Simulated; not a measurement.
# CO2 (CO2-I): the structure under pressure, part 2 of 4

The task, for CO2 (CO2-I): follow the structure under pressure.

DFT PBEsol, scalar-relativistic, plane waves, PAW. The steps go on from the part before.

## Step 3: Cell and atoms relaxed at 10 GPa

It takes the final geometry of step 2.

input.yaml reads:

```yaml
crystal:
  lattice:
    - [5.144857715, 0.0, 0.0]
    - [0.0, 5.144857715, 0.0]
    - [0.0, 0.0, 5.144857715]
  atoms:
    - { symbol: C, position: [0.0, 0.0, 0.0] }
    - { symbol: C, position: [0.5, 0.0, 0.5] }
    - { symbol: C, position: [0.5, 0.5, 0.0] }
    - { symbol: C, position: [0.0, 0.5, 0.5] }
    - { symbol: O, position: [0.1305801204, 0.1305801204, 0.1305801204] }
    - { symbol: O, position: [0.8694198796, 0.8694198796, 0.8694198796] }
    - { symbol: O, position: [0.3694198796, 0.8694198796, 0.6305801204] }
    - { symbol: O, position: [0.6305801204, 0.1305801204, 0.3694198796] }
    - { symbol: O, position: [0.6305801204, 0.3694198796, 0.8694198796] }
    - { symbol: O, position: [0.3694198796, 0.6305801204, 0.1305801204] }
    - { symbol: O, position: [0.8694198796, 0.6305801204, 0.3694198796] }
    - { symbol: O, position: [0.1305801204, 0.3694198796, 0.6305801204] }
scf:
  occupations: { method: fixed }
output:
  forces: true
  stress: true
  eigenvalues: true
hamiltonian:
  xc: pbesol
basis:
  ecutwfc: 600
kpoints:
  mp_grid: { grid: [4, 4, 4] }
relax:
  f_tol: 0.003
  max_steps: 60
  cell: { stress_tol: 0.03, p_target: 10 }
```

Run with:

```bash
dft run input.yaml --threads 3 --pin off --max-ram 8192MiB --backend cpu --events-out ev --progress --plain --runs-dir out
```

Standard output:

```text
Warning: RAYON_NUM_THREADS=3 ignored (pool sized by the plan → 3); use --threads N
Engine: dft, x86_64-unknown-linux-gnu
Pseudopotentials: kind: paw
Pseudopotential: C, paw, valence charge 4, recommended cutoff 420 eV (normal), C.paw
Pseudopotential: O, paw, valence charge 6, recommended cutoff 420 eV (normal), O.paw
Functional definition: PBEsol
  exchange = pbesol_x
  correlation = pbesol_c
Crystal: 12 atoms, lattice volume = 136.182 Å³
Basis set: ecut = 600 eV, 4553 PW (Γ), exchange–correlation on 90×90×90 points (8 copies of the dense FFT grid, shifted against one another)
Bands: 44, of which v1, the nominal top of the filled ones, is band 32 counted from 1 (31 counted from 0)
Symmetry: 24 space group operations
Space group: Pa-3 (ITA 205), of the structure as read, at distance tolerance 5.1e-5 Å
k-points: 11 of 64
Non-local potential: C, projectors of the file, l = 0: 2, l = 1: 2, l = 2: 1
Non-local potential: O, projectors of the file, l = 0: 2, l = 1: 2, l = 2: 1
PAW form: soft (Blöchl's): semilocal exchange-correlation on the pseudo side does not see the compensation charge
PAW frozen core: C, regenerated for the run's functional, and the local potential with it (the file was generated under x = pbe(κ = 0.804, μ = 0.2195149727645171), c = pbe(β = 0.06672455060314922))
PAW frozen core: O, regenerated for the run's functional, and the local potential with it (the file was generated under x = pbe(κ = 0.804, μ = 0.2195149727645171), c = pbe(β = 0.06672455060314922))
PAW one-centre angular grid: C, 110 points (default); XC on 64 Gauss nodes
PAW one-centre angular grid: O, 110 points (default); XC on 64 Gauss nodes
Initial density: superposition of atomic densities (neutral atoms: chi_scale 0, normalization atom), corrected by the library's trained network
Initial wavefunctions: pseudopotential atomic-orbital guess
Functional: x = pbesol(κ = 0.804, μ = 0.12345679012345678), c = pbesol(β = 0.046)
SCF iter   1: F=—  HF=-5468.618598 eV  |F-HF|=—  |Δ(HF+E_count)|=         —  Δρ=1.47e-2  dr2=2.20e-1  ethr=1.77e-3  ⟨swp⟩=5.1  Hψ=1830  notcnv=0  defer=96
preconditioner: auto → Resta (q_TF=auto, 2.406 Å⁻¹)  ε∞=3.4  [insulator: Δε(μ)=6.950 eV  Ē_g=16.316 eV  n_scr=26 (ndim 8)  ℏωp=25.5 eV  f_vac=0.065  ε∞_Penn≈3.4]
SCF iter   2: F=—  HF=-5468.566575 eV  |F-HF|=—  |Δ(HF+E_count)|=   5.20e-2  Δρ=3.30e-3  dr2=9.04e-3  ethr=3.43e-4  ⟨swp⟩=2.0  Hψ=910  notcnv=0  defer=102
SCF iter   3: F=—  HF=-5468.566754 eV  |F-HF|=—  |Δ(HF+E_count)|=   1.79e-4  Δρ=1.35e-3  dr2=1.61e-3  ethr=1.41e-5  ⟨swp⟩=2.0  Hψ=805  notcnv=0  defer=102
SCF iter   4: F=—  HF=-5468.568010 eV  |F-HF|=—  |Δ(HF+E_count)|=   1.26e-3  Δρ=2.08e-4  dr2=5.10e-5  ethr=2.52e-6  ⟨swp⟩=2.2  Hψ=714  notcnv=0  defer=102
SCF iter   5: F=—  HF=-5468.567996 eV  |F-HF|=—  |Δ(HF+E_count)|=   1.37e-5  Δρ=4.04e-5  dr2=2.47e-6  ethr=7.98e-8  ⟨swp⟩=2.0  Hψ=693  notcnv=0  defer=48
SCF iter   6: F=—  HF=-5468.568005 eV  |F-HF|=—  |Δ(HF+E_count)|=   8.36e-6  Δρ=9.29e-6  dr2=1.19e-7  ethr=3.86e-9  ⟨swp⟩=2.0  Hψ=788  notcnv=0  defer=49
SCF iter   7: F=-5468.568005 eV  HF=-5468.568005 eV  |F-HF|=9.39e-9  |Δ(HF+E_count)|=   3.68e-7  Δρ=1.79e-6  dr2=3.14e-9  ethr=1.56e-10  ⟨swp⟩=11.5  Hψ=2328  notcnv=0
SCF 1 converged in 7 iterations: F = -5468.568005 eV  dr2 = 3.14e-9
relax step   1: F+E_penalty+E_count = -5468.56800523 eV  Δ(F+E_penalty+E_count) = +0.000e0 eV  max|allowed force component| = 1.458e-3 eV/Å  Δτ_max = 0.0000 Å  P = +4.997 GPa  Ω = 136.182 Å³  (7 SCF iters, dr2 threshold 1.00e-7 eV, accepted)
Crystal: 12 atoms, lattice volume = 117.218 Å³
Basis set: ecut = 600 eV, 3887 PW (Γ), exchange–correlation on 90×90×90 points (8 copies of the dense FFT grid, shifted against one another)
Initial density: handed on by an earlier stage of this run
Initial wavefunctions: those handed on with the density
iter 1 solved again at ethr=3.59e-4 eV; its pass at ethr=3.10e-3 eV (dr2=2.30e-1 eV) is discarded
SCF iter   1: F=—  HF=-5467.670140 eV  |F-HF|=—  |Δ(HF+E_count)|=         —  Δρ=1.78e-2  dr2=2.22e-1  ethr=3.59e-4  ⟨swp⟩=1.4  Hψ=1972  notcnv=0  defer=72
preconditioner: auto → Resta (q_TF=auto, 2.467 Å⁻¹)  ε∞=3.7  [insulator: Δε(μ)=7.223 eV  Ē_g=16.798 eV  n_scr=26 (ndim 8)  ℏωp=27.4 eV  f_vac=0.022  ε∞_Penn≈3.7]
SCF iter   2: F=—  HF=-5467.610798 eV  |F-HF|=—  |Δ(HF+E_count)|=   5.93e-2  Δρ=8.82e-3  dr2=3.70e-2  ethr=3.47e-4  ⟨swp⟩=2.0  Hψ=730  notcnv=0  defer=103
SCF iter   3: F=—  HF=-5467.603602 eV  |F-HF|=—  |Δ(HF+E_count)|=   7.20e-3  Δρ=2.98e-3  dr2=7.21e-3  ethr=5.79e-5  ⟨swp⟩=2.5  Hψ=792  notcnv=0  defer=103
SCF iter   4: F=—  HF=-5467.603131 eV  |F-HF|=—  |Δ(HF+E_count)|=   4.72e-4  Δρ=6.24e-4  dr2=2.18e-4  ethr=1.13e-5  ⟨swp⟩=2.1  Hψ=793  notcnv=0  defer=103
SCF iter   5: F=—  HF=-5467.603360 eV  |F-HF|=—  |Δ(HF+E_count)|=   2.30e-4  Δρ=1.04e-4  dr2=8.71e-6  ethr=3.41e-7  ⟨swp⟩=2.1  Hψ=730  notcnv=0  defer=74
SCF iter   6: F=-5467.603376 eV  HF=-5467.603376 eV  |F-HF|=3.18e-7  |Δ(HF+E_count)|=   1.56e-5  Δρ=2.52e-5  dr2=4.49e-7  ethr=1.87e-9  ⟨swp⟩=11.1  Hψ=2646  notcnv=0
SCF 2 converged in 6 iterations: F = -5467.603376 eV  dr2 = 4.49e-7
relax step   2: F+E_penalty+E_count = -5467.60337627 eV  Δ(F+E_penalty+E_count) = +9.646e-1 eV  max|allowed force component| = 4.730e-2 eV/Å  Δτ_max = 0.0554 Å  P = +12.824 GPa  Ω = 117.218 Å³  energy of the carried Pulay correction = +5.309e-3 eV  (6 SCF iters, dr2 threshold 1.20e-6 eV, accepted)
Crystal: 12 atoms, lattice volume = 122.935 Å³
Basis set: ecut = 600 eV, 4067 PW (Γ), exchange–correlation on 90×90×90 points (8 copies of the dense FFT grid, shifted against one another)
iter 1 solved again at ethr=5.18e-5 eV; its pass at ethr=3.10e-3 eV (dr2=3.31e-2 eV) is discarded
SCF iter   1: F=—  HF=-5468.001033 eV  |F-HF|=—  |Δ(HF+E_count)|=         —  Δρ=6.09e-3  dr2=3.05e-2  ethr=5.18e-5  ⟨swp⟩=1.8  Hψ=2007  notcnv=0  defer=51
preconditioner: auto → Resta (q_TF=auto, 2.447 Å⁻¹)  ε∞=3.6  [insulator: Δε(μ)=7.214 eV  Ē_g=16.572 eV  n_scr=26 (ndim 8)  ℏωp=26.8 eV  f_vac=0.041  ε∞_Penn≈3.6]
SCF iter   2: F=—  HF=-5467.992864 eV  |F-HF|=—  |Δ(HF+E_count)|=   8.17e-3  Δρ=2.97e-3  dr2=5.05e-3  ethr=4.77e-5  ⟨swp⟩=2.0  Hψ=731  notcnv=0  defer=102
SCF iter   3: F=—  HF=-5467.991977 eV  |F-HF|=—  |Δ(HF+E_count)|=   8.87e-4  Δρ=1.03e-3  dr2=1.00e-3  ethr=7.89e-6  ⟨swp⟩=2.0  Hψ=806  notcnv=0  defer=102
SCF iter   4: F=—  HF=-5467.991875 eV  |F-HF|=—  |Δ(HF+E_count)|=   1.02e-4  Δρ=2.39e-4  dr2=3.64e-5  ethr=1.56e-6  ⟨swp⟩=3.0  Hψ=842  notcnv=0  defer=99
SCF iter   5: F=—  HF=-5467.991926 eV  |F-HF|=—  |Δ(HF+E_count)|=   5.16e-5  Δρ=3.95e-5  dr2=1.34e-6  ethr=5.68e-8  ⟨swp⟩=2.0  Hψ=694  notcnv=0  defer=102
SCF iter   6: F=-5467.991929 eV  HF=-5467.991929 eV  |F-HF|=6.89e-8  |Δ(HF+E_count)|=   2.91e-6  Δρ=8.97e-6  dr2=6.34e-8  ethr=1.87e-9  ⟨swp⟩=9.2  Hψ=2269  notcnv=0
SCF 3 converged in 6 iterations: F = -5467.991929 eV  dr2 = 6.34e-8
relax step   3: F+E_penalty+E_count = -5467.99192946 eV  Δ(F+E_penalty+E_count) = -3.886e-1 eV  max|allowed force component| = 2.032e-2 eV/Å  Δτ_max = 0.0168 Å  P = +9.364 GPa  Ω = 122.935 Å³  energy of the carried Pulay correction = +3.605e-3 eV  (6 SCF iters, dr2 threshold 1.20e-6 eV, accepted)
Crystal: 12 atoms, lattice volume = 121.940 Å³
iter 1 solved again at ethr=1.98e-6 eV; its pass at ethr=3.10e-3 eV (dr2=1.27e-3 eV) is discarded
SCF iter   1: F=—  HF=-5467.932189 eV  |F-HF|=—  |Δ(HF+E_count)|=         —  Δρ=1.03e-3  dr2=8.56e-4  ethr=1.98e-6  ⟨swp⟩=2.0  Hψ=1723  notcnv=0  defer=99
preconditioner: auto → Resta (q_TF=auto, 2.450 Å⁻¹)  ε∞=3.6  [insulator: Δε(μ)=7.230 eV  Ē_g=16.622 eV  n_scr=26 (ndim 8)  ℏωp=26.9 eV  f_vac=0.035  ε∞_Penn≈3.6]
SCF iter   2: F=—  HF=-5467.931882 eV  |F-HF|=—  |Δ(HF+E_count)|=   3.07e-4  Δρ=4.97e-4  dr2=1.41e-4  ethr=1.34e-6  ⟨swp⟩=2.8  Hψ=806  notcnv=0  defer=98
SCF iter   3: F=—  HF=-5467.931854 eV  |F-HF|=—  |Δ(HF+E_count)|=   2.83e-5  Δρ=1.74e-4  dr2=2.78e-5  ethr=2.20e-7  ⟨swp⟩=2.0  Hψ=770  notcnv=0  defer=99
SCF iter   4: F=-5467.931854 eV  HF=-5467.931852 eV  |F-HF|=1.22e-6  |Δ(HF+E_count)|=   1.85e-6  Δρ=3.72e-5  dr2=9.03e-7  ethr=1.58e-9  ⟨swp⟩=8.8  Hψ=2746  notcnv=0
SCF 4 converged in 4 iterations: F = -5467.931854 eV  dr2 = 9.03e-7
relax step   4: F+E_penalty+E_count = -5467.93185351 eV  Δ(F+E_penalty+E_count) = +6.008e-2 eV  max|allowed force component| = 4.874e-3 eV/Å  Δτ_max = 0.0028 Å  P = +9.932 GPa  Ω = 121.940 Å³  energy of the carried Pulay correction = +3.895e-3 eV  (4 SCF iters, dr2 threshold 1.01e-6 eV, accepted)
Crystal: 12 atoms, lattice volume = 121.867 Å³
iter 1 solved again at ethr=1.91e-8 eV; its pass at ethr=3.10e-3 eV (dr2=1.22e-5 eV) is discarded
SCF iter   1: F=—  HF=-5467.927403 eV  |F-HF|=—  |Δ(HF+E_count)|=         —  Δρ=9.12e-5  dr2=9.34e-6  ethr=1.91e-8  ⟨swp⟩=3.0  Hψ=1823  notcnv=0  defer=44
preconditioner: auto → Resta (q_TF=auto, 2.451 Å⁻¹)  ε∞=3.6  [insulator: Δε(μ)=7.227 eV  Ē_g=16.621 eV  n_scr=26 (ndim 8)  ℏωp=26.9 eV  f_vac=0.035  ε∞_Penn≈3.6]
SCF iter   2: F=—  HF=-5467.927326 eV  |F-HF|=—  |Δ(HF+E_count)|=   7.67e-5  Δρ=4.99e-5  dr2=2.19e-6  ethr=1.46e-8  ⟨swp⟩=2.0  Hψ=788  notcnv=0  defer=44
SCF iter   3: F=—  HF=-5467.927327 eV  |F-HF|=—  |Δ(HF+E_count)|=   5.43e-7  Δρ=1.93e-5  dr2=4.77e-7  ethr=3.42e-9  ⟨swp⟩=2.0  Hψ=776  notcnv=0  defer=44
SCF iter   4: F=—  HF=-5467.927327 eV  |F-HF|=—  |Δ(HF+E_count)|=   1.15e-7  Δρ=4.88e-6  dr2=1.90e-8  ethr=7.45e-10  ⟨swp⟩=2.0  Hψ=780  notcnv=0  defer=44
SCF iter   5: F=-5467.927327 eV  HF=-5467.927327 eV  |F-HF|=2.19e-9  |Δ(HF+E_count)|=   4.45e-8  Δρ=8.93e-7  dr2=8.43e-10  ethr=1.81e-11  ⟨swp⟩=6.9  Hψ=2004  notcnv=0
SCF 5 converged in 5 iterations: F = -5467.927327 eV  dr2 = 8.43e-10
relax step   5: F+E_penalty+E_count = -5467.92732667 eV  Δ(F+E_penalty+E_count) = +4.527e-3 eV  max|allowed force component| = 5.742e-5 eV/Å  Δτ_max = 0.0001 Å  P = +9.998 GPa  Ω = 121.867 Å³  energy of the carried Pulay correction = +3.916e-3 eV  (5 SCF iters, dr2 threshold 1.16e-8 eV, accepted)
Basis set: ecut = 600 eV, 4067 PW (Γ), exchange–correlation on 80×80×80 points (8 copies of the dense FFT grid, shifted against one another)
Initial wavefunctions: pseudopotential atomic-orbital guess (no wavefunctions were taken with the density)
iter 1 solved again at ethr=1.51e-7 eV; its pass at ethr=3.10e-3 eV (dr2=9.64e-5 eV) is discarded
SCF iter   1: F=—  HF=-5467.924119 eV  |F-HF|=—  |Δ(HF+E_count)|=         —  Δρ=1.73e-4  dr2=2.70e-6  ethr=1.51e-7  ⟨swp⟩=3.6  Hψ=3057  notcnv=0  defer=104
preconditioner: auto → Resta (q_TF=auto, 2.451 Å⁻¹)  ε∞=3.6  [insulator: Δε(μ)=7.226 eV  Ē_g=16.626 eV  n_scr=26 (ndim 8)  ℏωp=26.9 eV  f_vac=0.035  ε∞_Penn≈3.6]
SCF iter   2: F=—  HF=-5467.923894 eV  |F-HF|=—  |Δ(HF+E_count)|=   2.25e-4  Δρ=9.00e-5  dr2=7.43e-7  ethr=4.23e-9  ⟨swp⟩=2.5  Hψ=726  notcnv=0  defer=87
SCF iter   3: F=—  HF=-5467.923897 eV  |F-HF|=—  |Δ(HF+E_count)|=   3.01e-6  Δρ=7.38e-6  dr2=4.67e-8  ethr=1.16e-9  ⟨swp⟩=2.6  Hψ=868  notcnv=0  defer=89
SCF iter   4: F=—  HF=-5467.923897 eV  |F-HF|=—  |Δ(HF+E_count)|=   1.04e-8  Δρ=1.03e-6  dr2=2.61e-10  ethr=7.29e-11  ⟨swp⟩=2.0  Hψ=784  notcnv=0  defer=89
SCF iter   5: F=-5467.923897 eV  HF=-5467.923897 eV  |F-HF|=2.00e-11  |Δ(HF+E_count)|=  2.28e-10  Δρ=2.15e-7  dr2=1.28e-11  ethr=1.00e-12  ⟨swp⟩=11.5  Hψ=2608  notcnv=0
SCF 6 converged in 5 iterations: F = -5467.923897 eV  dr2 = 1.28e-11
relax step   6: F+E_penalty+E_count = -5467.92389714 eV  Δ(F+E_penalty+E_count) = +3.430e-3 eV  max|allowed force component| = 1.242e-3 eV/Å  Δτ_max = 0.0000 Å  P = +9.993 GPa  Ω = 121.867 Å³  stress off target by 6.93e-3 GPa  SCF on the basis re-selected at this cell (its energy is not comparable with the rows above)  (5 SCF iters)
basis re-selected at this cell: Δ(F+E_penalty+E_count) = +3.430e-3 eV, ΔP = -0.005 GPa vs the last step (what re-selecting the basis moved, of the pressure what is left beyond the Pulay correction that the steps carried, after the strain that the cell walked since its last selection, with what the two solves' SCF thresholds leave and, on support functions, any second-order correction that the steps lacked; it is no measure of the basis error at this ecutwfc). The dense FFT grid was sized anew with the basis: this SCF ran on 40×40×40 points, the steps before it on 45×45×45, so part of this shift can come from that change (see relax.cell in the input reference). This SCF's stress stands 6.93e-3 GPa from its target on what of the cell is left free (relax.cell.stress_tol is 3.00e-2 GPa) and its largest allowed force component is 1.24e-3 eV/Å (relax.f_tol is 3.00e-3 eV/Å): within both
SCF converged after 5 iterations
Free energy (F): -5467.923897 eV
Harris-Foulkes:  -5467.923897 eV  (|F-HF|=2.00e-11)
Internal energy: -5467.923897 eV  (E = F + TS)
E sigma→0 (E₀):  -5467.923897 eV
Fermi energy:    1.241844 eV
--- Per-component energies (eV) ---
  E_band       = -408.902318
  E_kinetic    = 1748.294565
  E_local      = -3862.304287  (includes V_loc(G=0)·N_el)
  E_nonlocal   = 506.554767
  E_hartree    = 1240.648487
  E_xc         = -758.540199
  E_vxc        = -964.392736  (∫ρ·V_xc dr)
  E_paw        = -1604.662706  (= ΣΔE_a)
  E_vpaw       = -318.356426  (= ΣTr[D̂ρ^β])
  E_aug_tail   = 0.004887  (compensation charges beyond the density's cutoff)
  E_ewald      = -2738.286116
  E_core_change = 0.366705  (= ΣΔE_core)
  E_smearing   = -0.000000  (= −TS)
  E_closure    = 0.000000  (closes the sum)
  Σ components = -5467.923897   (vs F -5467.923897, Δ=0.00e0)
--- Forces (eV/Å), atoms counted from 1 ---
  atom   1  C      0.00000000     0.00000000     0.00000000
  atom   2  C     -0.00000000    -0.00000000     0.00000000
  atom   3  C      0.00000000     0.00000000    -0.00000000
  atom   4  C     -0.00000000     0.00000000     0.00000000
  atom   5  O      0.00124206     0.00124206     0.00124206
  atom   6  O     -0.00124206    -0.00124206    -0.00124206
  atom   7  O     -0.00124206    -0.00124206     0.00124206
  atom   8  O      0.00124206     0.00124206    -0.00124206
  atom   9  O      0.00124206    -0.00124206    -0.00124206
  atom  10  O     -0.00124206     0.00124206     0.00124206
  atom  11  O     -0.00124206     0.00124206    -0.00124206
  atom  12  O      0.00124206    -0.00124206     0.00124206
  max |Σ_I F_I| component: 5.85e-18 eV/Å
--- Stress (GPa, compression-positive) ---
        9.993069       0.000000      -0.000000
        0.000000       9.993069       0.000000
       -0.000000       0.000000       9.993069
  P = ⅓ Tr σ = 9.9931 GPa (99.931 kbar)
--- Band table (eV; the first three rows and the last of 11) ---
  k-point 0: bands = ["-20.0849", "-19.3109", "-19.3109", "-19.3109", "-18.5905", "-18.5905", "-18.5905", "-18.3680", "-4.8362", "-4.8362", "-4.8362", "-4.6656", "-4.6656", "-4.6656", "-3.9917", "-3.3825", "-3.3825", "-2.9403", "-2.8051", "-2.8051", "-2.8051", "-1.7516", "-1.7516", "-1.7516", "-0.5499", "-0.5499", "-0.5499", "0.7759", "0.7759", "0.7759", "1.2418", "1.2418", "8.5572", "8.6981", "8.6981", "8.6981", "9.3763", "9.3763", "10.3608", "10.3608", "10.3608", "13.1375", "13.1375", "13.1375"]
  k-point 1: bands = ["-19.9918", "-19.4568", "-19.3104", "-19.3104", "-18.5739", "-18.5617", "-18.5577", "-18.4004", "-5.0687", "-5.0373", "-4.8766", "-4.8743", "-4.2560", "-4.2167", "-4.0118", "-3.4457", "-3.2468", "-3.0249", "-2.9265", "-2.9183", "-2.6607", "-2.0281", "-1.9774", "-1.8875", "-0.2859", "-0.2194", "-0.1429", "0.7243", "0.7389", "0.9103", "0.9842", "1.2198", "8.5950", "8.7284", "8.8518", "9.0616", "9.2907", "9.3819", "10.0328", "10.1732", "10.2174", "12.2515", "13.4165", "13.4411"]
  k-point 2: bands = ["-19.7469", "-19.7469", "-19.3098", "-19.3098", "-18.5488", "-18.5488", "-18.4788", "-18.4788", "-5.1039", "-5.1039", "-5.0125", "-5.0125", "-3.9272", "-3.9272", "-3.7242", "-3.7242", "-3.3165", "-3.3165", "-2.8182", "-2.8182", "-2.4245", "-2.4245", "-2.1475", "-2.1475", "0.2694", "0.2694", "0.3480", "0.3480", "0.5703", "0.5703", "1.1171", "1.1171", "8.6309", "8.6309", "9.0792", "9.0792", "9.5524", "9.5524", "9.9525", "9.9525", "10.6074", "10.6074", "13.7407", "13.7407"]
  k-point 10: bands = ["-19.5063", "-19.5063", "-19.5063", "-19.5063", "-18.5460", "-18.5460", "-18.5460", "-18.5460", "-4.9304", "-4.9304", "-4.9304", "-4.9304", "-4.4845", "-4.4845", "-4.4845", "-4.4845", "-2.2915", "-2.2915", "-2.2915", "-2.2915", "-2.2715", "-2.2715", "-2.2715", "-2.2715", "0.4201", "0.4201", "0.4201", "0.4201", "0.5292", "0.5292", "0.5292", "0.5292", "8.5513", "8.5513", "8.5513", "8.5513", "10.3130", "10.3130", "10.3130", "10.3130", "11.7786", "11.7786", "11.7786", "11.7786"]
--- Relaxed structure (5 steps of the walk, 5 accepted, 1 SCFs on fresh bases) ---
  F+E_penalty+E_count = -5467.92389714 eV   max|allowed force component| = 1.242e-3 eV/Å   (the final SCF, on the basis selected at the relaxed cell)
  cell:  # Å, volume = 121.8669 Å³
    - [4.957871710595504, -1.2799409422073504e-33, -2.5679065925163146e-33]
    - [4.012354050806742e-36, 4.957871710595504, 0.0]
    - [-3.0814879110195774e-33, 0.0, 4.957871710595504]
  atoms:
    - { symbol: C, position: [4.5659274506328735e-20, -4.214702262122692e-20, -2.880046545783864e-19] }
    - { symbol: C, position: [0.5, -4.214702262122712e-20, 0.5] }
    - { symbol: C, position: [0.5, 0.5, -2.8800465457838676e-19] }
    - { symbol: C, position: [4.565927450633069e-20, 0.5, 0.5] }
    - { symbol: O, position: [0.13524020559770336, 0.13524020559770336, 0.13524020559770336] }
    - { symbol: O, position: [0.8647597944022969, 0.8647597944022969, 0.8647597944022969] }
    - { symbol: O, position: [0.3647597944022966, 0.8647597944022969, 0.6352402055977033] }
    - { symbol: O, position: [0.6352402055977033, 0.13524020559770336, 0.3647597944022966] }
    - { symbol: O, position: [0.6352402055977033, 0.3647597944022966, 0.8647597944022969] }
    - { symbol: O, position: [0.3647597944022966, 0.6352402055977033, 0.13524020559770336] }
    - { symbol: O, position: [0.8647597944022969, 0.6352402055977033, 0.3647597944022966] }
    - { symbol: O, position: [0.13524020559770336, 0.3647597944022966, 0.6352402055977033] }
```

Wall time 8.4 s (3 threads of Intel Xeon 6975P-C (Granite Rapids), shared host); peak memory 0.59 GiB.

Step by step:

| step | energy from step 1 (eV/cell) | largest force component (eV/Å) | pressure (GPa) | volume (Å³) |
| --- | --- | --- | --- | --- |
| 1 | 0.0000 | 0.0015 | 5.00 | 136.18 |
| 2 | 0.9646 | 0.0473 | 12.82 | 117.22 |
| 3 | 0.5761 | 0.0203 | 9.36 | 122.93 |
| 4 | 0.6362 | 0.0049 | 9.93 | 121.94 |
| 5 | 0.6407 | 0.0001 | 10.00 | 121.87 |
| 6 | 0.6441 | 0.0012 | 9.99 | 121.87 |

Step 1 is the start. Step 6 repeats the geometry before it on a plane-wave basis chosen anew for that cell, so its energy need not be comparable with the rows above.

«Before» is this run's own start.

|  | before | after | change |
| --- | --- | --- | --- |
| a (Å) | 5.145 | 4.958 | -3.6 % |
| b (Å) | 5.145 | 4.958 | -3.6 % |
| c (Å) | 5.145 | 4.958 | -3.6 % |
| volume (Å³/atom) | 11.35 | 10.16 | -10.5 % |
| shortest distance (Å) | 1.164 | 1.161 | -0.2 % |
| space group (0.01 Å) | Pa-3 | Pa-3 | same |

The run keeps the 24 symmetry operations of the start, so it could not have lowered the symmetry.

(Continued in part 3 of 4.)
